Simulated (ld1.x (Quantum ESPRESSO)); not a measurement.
**A PAW potential for holmium, from input to tests**

Task: generate the file, and judge it by its errors in other configurations, its logarithmic derivatives, its ghosts and its cutoff.

Method: ld1.x (Quantum ESPRESSO) 7.5, PBEsol, scalar-relativistic.

## Step 1: The atom and the settings

The settings as typed:

| Item | Value |
| --- | --- |
| element | holmium (Ho, Z = 67) |
| type | PAW |
| frozen core | [Kr] 4d10 |
| valence charge | 21 |
| reference configuration | 4f11 5s2 5p6 5d0 6s1 6p0 (charge +1) |
| partial waves | 5s (bound): rcut 1.95, rcutus 2.55 bohr; 6s (bound): rcut 1.95, rcutus 2.55 bohr; 5p (bound): rcut 2.05, rcutus 2.40 bohr; 6p (bound, empty): rcut 2.05, rcutus 2.40 bohr; 5d (bound, empty): rcut 3.45, rcutus 3.80 bohr; 5d channel at -0.1 Ry: rcut 3.45, rcutus 3.80 bohr; 4f (bound): rcut 0.95, rcutus 1.15 bohr; 4f channel at 3.2 Ry: rcut 0.95, rcutus 1.15 bohr |
| local potential | all-electron potential smoothed inside 0.85 bohr (lloc = -1) |
| core correction | a·sin(br)/r model core, default radius (core density twice the valence density) |
| augmentation charge | PSQ, inside the norm-conserving radii |

An earlier all-electron run gives the scale for the radii.

All-electron outer shells of the reference configuration (PBEsol, scalar-relativistic, ld1.x):

| shell | level (eV) | outermost node (bohr) | outermost maximum (bohr) |
| --- | --- | --- | --- |
| 4p | -309.17 | 0.27 | 0.51 |
| 4d | -165.54 | 0.25 | 0.53 |
| 5s | -57.01 | 0.61 | 1.13 |
| 5p | -32.47 | 0.66 | 1.29 |
| 4f | -9.70 | – | 0.53 |
| 6s | -8.94 | 1.54 | 3.18 |
| 5d | -6.78 | 0.75 | 1.98 |
| 6p | -5.41 | 1.86 | 4.14 |

## Step 2: The generation run

Input file Ho.in:

```
 &input
   title='Ho', zed=67., rel=1, dft='PBESOL', iswitch=3,
   config='[Xe] 4f11 5d0 6s1 6p0',
   nld=4, rlderiv=4.10, eminld=-6.0, emaxld=5.0, deld=0.02
 /
 &inputp
   pseudotype=3, lpaw=.true., tm=.true., lloc=-1, rcloc=0.85,
   nlcc=.true.,
   which_augfun='PSQ', rmatch_augfun_nc=.true.,
   file_pseudopw='Ho.UPF', file_wfcaegen='ae.wfc', file_wfcncgen='nc.wfc', file_beta='beta', file_chi='chi', file_wfcusgen='us.wfc'
 /
8
5S  1  0   2.00   0.00  1.95  2.55  0.0
6S  2  0   1.00   0.00  1.95  2.55  0.0
5P  2  1   6.00   0.00  2.05  2.40  0.0
6P  3  1   0.00   0.00  2.05  2.40  0.0
5D  3  2   0.00   0.00  3.45  3.80  0.0
5D  3  2   0.00  -0.10  3.45  3.80  0.0
4F  4  3  11.00   0.00  0.95  1.15  0.0
4F  4  3   0.00   3.20  0.95  1.15  0.0
 &test
   configts(1)='4f11 5s2 5p6 5d0 6s1 6p0'
 /
```

Command:

```console
$ ld1.x < Ho.in > Ho.out
```

What the program wrote to Ho.out (without the banner and most projector matrices):

```text
     Program LD1 v.7.5
     --------------------------- All-electron run ----------------------------

     Ho
     scalar relativistic calculation

     atomic number is 67.00
     dft =PBESOL   lsd =0 sic =0 latt =0  beta=0.20 tr2=1.0E-14
     Exchange-correlation= PBESOL
                           (   1   4  10   8   0   0   0)
     mesh =1265 r(mesh) =  99.01857 a.u. xmin = -7.00 dx = 0.01250
     1 Ry =  13.60569312 eV, c = 137.03599908

     n l     nl                  e(Ry)          e(Ha)          e(eV)
     1 0     1S 1( 2.00)     -4078.0883     -2039.0441    -55485.2176
     2 0     2S 1( 2.00)      -682.5429      -341.2714     -9286.4687
     2 1     2P 1( 6.00)      -604.7659      -302.3830     -8228.2595
     3 0     3S 1( 2.00)      -152.7941       -76.3971     -2078.8700
     3 1     3P 1( 6.00)      -129.0317       -64.5158     -1755.5657
     4 0     4S 1( 2.00)       -30.5427       -15.2714      -415.5547
     4 1     4P 1( 6.00)       -22.7233       -11.3617      -309.1664
     3 2     3D 1(10.00)       -98.8808       -49.4404     -1345.3413
     5 0     5S 1( 2.00)        -4.1902        -2.0951       -57.0101
     5 1     5P 1( 6.00)        -2.3867        -1.1934       -32.4729
     4 2     4D 1(10.00)       -12.1666        -6.0833      -165.5349
     4 3     4F 1(11.00)        -0.7133        -0.3567        -9.7056
     5 2     5D 1( 0.00)        -0.4984        -0.2492        -6.7806
     6 0     6S 1( 1.00)        -0.6571        -0.3285        -8.9397
     6 1     6P 1( 0.00)        -0.3978        -0.1989        -5.4125

     final scf error:  6.5E-15 reached in  28 iterations

     Etot =  -25224.033918 Ry,  -12612.016959 Ha, -343190.464806 eV

     Ekin =   27280.574076 Ry,   13640.287038 Ha,  371171.119104 eV
     Encl =  -61796.280052 Ry,  -30898.140026 Ha, -840781.222528 eV
     Eh   =    9823.659371 Ry,    4911.829685 Ha,  133657.694740 eV
     Exc  =    -531.987313 Ry,    -265.993656 Ha,   -7238.056123 eV

     normalization and overlap integrals

     s(1S/1S) =  1.000000  <r> =   0.0207  <r2> =    0.0006  r(max) =   0.0132
     s(2S/2S) =  1.000000  <r> =   0.0881  <r2> =    0.0092  r(max) =   0.0749
     s(2P/2P) =  1.000000  <r> =   0.0781  <r2> =    0.0074  r(max) =   0.0605
     s(3S/3S) =  1.000000  <r> =   0.2299  <r2> =    0.0604  r(max) =   0.2113
     s(3P/3P) =  1.000000  <r> =   0.2289  <r2> =    0.0607  r(max) =   0.2086
     s(4S/4S) =  1.000000  <r> =   0.5189  <r2> =    0.3041  r(max) =   0.4821
     s(4P/4P) =  1.000000  <r> =   0.5503  <r2> =    0.3446  r(max) =   0.5068
     s(3D/3D) =  1.000000  <r> =   0.2079  <r2> =    0.0507  r(max) =   0.1687
     s(5S/5S) =  1.000000  <r> =   1.2763  <r2> =    1.8359  r(max) =   1.1278
     s(5P/5P) =  1.000000  <r> =   1.5172  <r2> =    2.6243  r(max) =   1.2941
     s(4D/4D) =  1.000000  <r> =   0.5967  <r2> =    0.4135  r(max) =   0.5261
     s(4F/4F) =  1.000000  <r> =   0.8495  <r2> =    0.9982  r(max) =   0.5261
     s(5D/5D) =  1.000000  <r> =   2.7836  <r2> =    9.4101  r(max) =   1.9794
     s(6S/6S) =  1.000000  <r> =   3.6608  <r2> =   15.0955  r(max) =   3.1829
     s(6P/6P) =  1.000000  <r> =   4.7688  <r2> =   25.6428  r(max) =   4.1384

     ------------------------ End of All-electron run ------------------------

     --------------------- Generating PAW atomic setup --------------------

      Generating local potential from pseudized AE potential:
      Matching radius rcloc =   0.8500

      Local pseudo, rcloc= 0.857 Estimated cut-off energy=    33.66 Ry

      Computing core charge for nlcc:

       r > 0.71 : true rho core
       r < 0.71 : rho core = a sin(br)/r    a=  62.20  b=   3.64

      Integrated core pseudo-charge :  16.92
      Wfc-us  5S rcutus= 2.574  Estimated cut-off energy=     8.78 Ry
      Wfc-us  6S rcutus= 2.574  Estimated cut-off energy=    17.95 Ry
      Wfc-us  5P rcutus= 2.388  Estimated cut-off energy=    14.93 Ry
      Wfc-us  6P rcutus= 2.388  Estimated cut-off energy=    27.67 Ry
      Wfc-us  5D rcutus= 3.839  Estimated cut-off energy=     7.93 Ry
      Wfc-us  5D rcutus= 3.839  Estimated cut-off energy=    13.49 Ry
      Wfc-us  4F rcutus= 1.156  Estimated cut-off energy=   118.19 Ry
      Wfc-us  4F rcutus= 1.156  Estimated cut-off energy=   198.84 Ry

     Required augmentation: PSQ   radius:    3.800000

     Q pseudized with Bessel functions
     Expected ecutrho=     670.3245 due to l1=  2   l2=  3

     Estimated PAW energy = -820.980727 Ryd

     The PAW screened D coefficients
     7.56984    12.30178     0.00000     0.00000     0.00000     0.00000
     0.00000     0.00000
    12.30178    14.78025     0.00000     0.00000     0.00000     0.00000
     0.00000     0.00000
     0.00000     0.00000     2.05688     2.29348     0.00000     0.00000
     0.00000     0.00000
     0.00000     0.00000     2.29348     1.64733     0.00000     0.00000
     0.00000     0.00000
     0.00000     0.00000     0.00000     0.00000    -0.21154     0.01425
     0.00000     0.00000
     0.00000     0.00000     0.00000     0.00000     0.01425     0.06277
     0.00000     0.00000
     0.00000     0.00000     0.00000     0.00000     0.00000     0.00000
    -2.19931    -1.18480
     0.00000     0.00000     0.00000     0.00000     0.00000     0.00000
    -1.18480    -4.52118

     The PAW descreened D coefficients (US)
     8.83291     3.39072     0.00000     0.00000     0.00000     0.00000
     0.00000     0.00000
     3.39072    -0.76024     0.00000     0.00000     0.00000     0.00000
     0.00000     0.00000
     0.00000     0.00000    11.66641     0.34865     0.00000     0.00000
     0.00000     0.00000
     0.00000     0.00000     0.34865    -2.09921     0.00000     0.00000
     0.00000     0.00000
     0.00000     0.00000     0.00000     0.00000     6.45060     2.86216
     0.00000     0.00000
     0.00000     0.00000     0.00000     0.00000     2.86216    -0.59933
     0.00000     0.00000
     0.00000     0.00000     0.00000     0.00000     0.00000     0.00000
    21.73895    15.30857
     0.00000     0.00000     0.00000     0.00000     0.00000     0.00000
    15.30857     4.57261

     ------------------- End of pseudopotential generation -------------------

     [... the all-electron block is printed once more ...]


     Computing logarithmic derivative in   4.11269
     Computing logarithmic derivative in   4.11269
     Computing the partial wave expansion
     R is outside the sphere for l=    0 j= 0.00
     R is outside the sphere for l=    0 j= 0.00
     R is outside the sphere for l=    1 j= 0.00
     R is outside the sphere for l=    1 j= 0.00
     R is outside the sphere for l=    2 j= 0.00
     R is outside the sphere for l=    2 j= 0.00
     R is outside the sphere for l=    3 j= 0.00
     R is outside the sphere for l=    3 j= 0.00

     ---------------------- Testing the pseudopotential ----------------------

     Ho
     scalar relativistic calculation

     atomic number is 67.00   valence charge is 21.00
     dft = SLA  PW   PSX  PSC   lsd =0 sic =0 latt =0  beta=0.20 tr2=1.0E-14
     mesh =1265 r(mesh) =  99.01857 xmin = -7.00 dx = 0.01250

     n l     nl             e AE (Ry)        e PS (Ry)    De AE-PS (Ry)
     4 3     4F   1(11.00)       -0.71335       -0.71337        0.00002
     1 0     5S   1( 2.00)       -4.19017       -4.19019        0.00003
     2 1     5P   1( 6.00)       -2.38671       -2.38674        0.00003
     3 2     5D   1( 0.00)       -0.49837       -0.49839        0.00002
     2 0     6S   1( 1.00)       -0.65706       -0.65707        0.00001
     3 1     6P   1( 0.00)       -0.39781       -0.39782        0.00001

     eps = 9.7E-15  iter =  7

     Etot =  -25224.033918 Ry,  -12612.016959 Ha, -343190.464806 eV
     Etotps =  -820.980676 Ry,    -410.490338 Ha,  -11170.011134 eV

     Ekin =     636.830891 Ry,     318.415446 Ha,    8664.525676 eV
     Encl =   -1242.524292 Ry,    -621.262146 Ha,  -16905.404213 eV
     Ehrt =     316.699999 Ry,     158.350000 Ha,    4308.922999 eV
     Ecxc =    -531.987274 Ry,    -265.993637 Ha,   -7238.055596 eV
     (Ecc =     -50.102561 Ry,     -25.051281 Ha,    -681.680075 eV)

     ---------------------- End of pseudopotential test ----------------------
```

Wall time 3.1 s (1 thread of Neoverse-V1, shared host). (Generation and the later configuration tests together.)

Partial waves on a coarse radial grid (AE all-electron, PS pseudo):

| r (bohr) | 6p AE | 6p PS | 4f AE | 4f PS |
| --- | --- | --- | --- | --- |
| 0.190 | -0.0811 | -0.0413 | 0.4126 | 0.0134 |
| 0.380 | 0.1214 | -0.1499 | 0.9957 | 0.1611 |
| 0.570 | 0.0665 | -0.2866 | 1.0940 | 0.4989 |
| 0.760 | -0.0924 | -0.4032 | 0.9700 | 0.7822 |
| 0.950 | -0.2004 | -0.4613 | 0.8050 | 0.7925 |
| 1.140 | -0.2333 | -0.4448 | 0.6553 | 0.6554 |
| 1.330 | -0.2085 | -0.3629 | 0.5319 | 0.5319 |
| 1.520 | -0.1479 | -0.2422 | 0.4330 | 0.4330 |
| 1.710 | -0.0690 | -0.1132 | 0.3544 | 0.3544 |
| 1.900 | 0.0164 | 0.0029 | 0.2918 | 0.2918 |
| 2.090 | 0.1010 | 0.0992 | 0.2417 | 0.2417 |
| 2.280 | 0.1803 | 0.1803 | 0.2013 | 0.2013 |
| 2.470 | 0.2520 | 0.2520 | 0.1686 | 0.1686 |
| 2.660 | 0.3149 | 0.3149 | 0.1420 | 0.1420 |
| 2.850 | 0.3688 | 0.3688 | 0.1201 | 0.1201 |
| 3.040 | 0.4138 | 0.4138 | 0.1021 | 0.1021 |
| 3.230 | 0.4502 | 0.4502 | 0.0871 | 0.0871 |
| 3.420 | 0.4784 | 0.4784 | 0.0745 | 0.0745 |
| 3.610 | 0.4992 | 0.4992 | 0.0640 | 0.0640 |
| 3.800 | 0.5129 | 0.5129 | 0.0550 | 0.0550 |
| 3.990 | 0.5202 | 0.5202 | 0.0474 | 0.0474 |
| 4.180 | 0.5219 | 0.5219 | 0.0408 | 0.0408 |
| 4.370 | 0.5186 | 0.5186 | 0.0352 | 0.0352 |
| 4.560 | 0.5111 | 0.5111 | 0.0304 | 0.0304 |
| 4.750 | 0.5002 | 0.5002 | 0.0262 | 0.0262 |
| 4.940 | 0.4865 | 0.4865 | 0.0227 | 0.0227 |

[end of part 1 of 2]
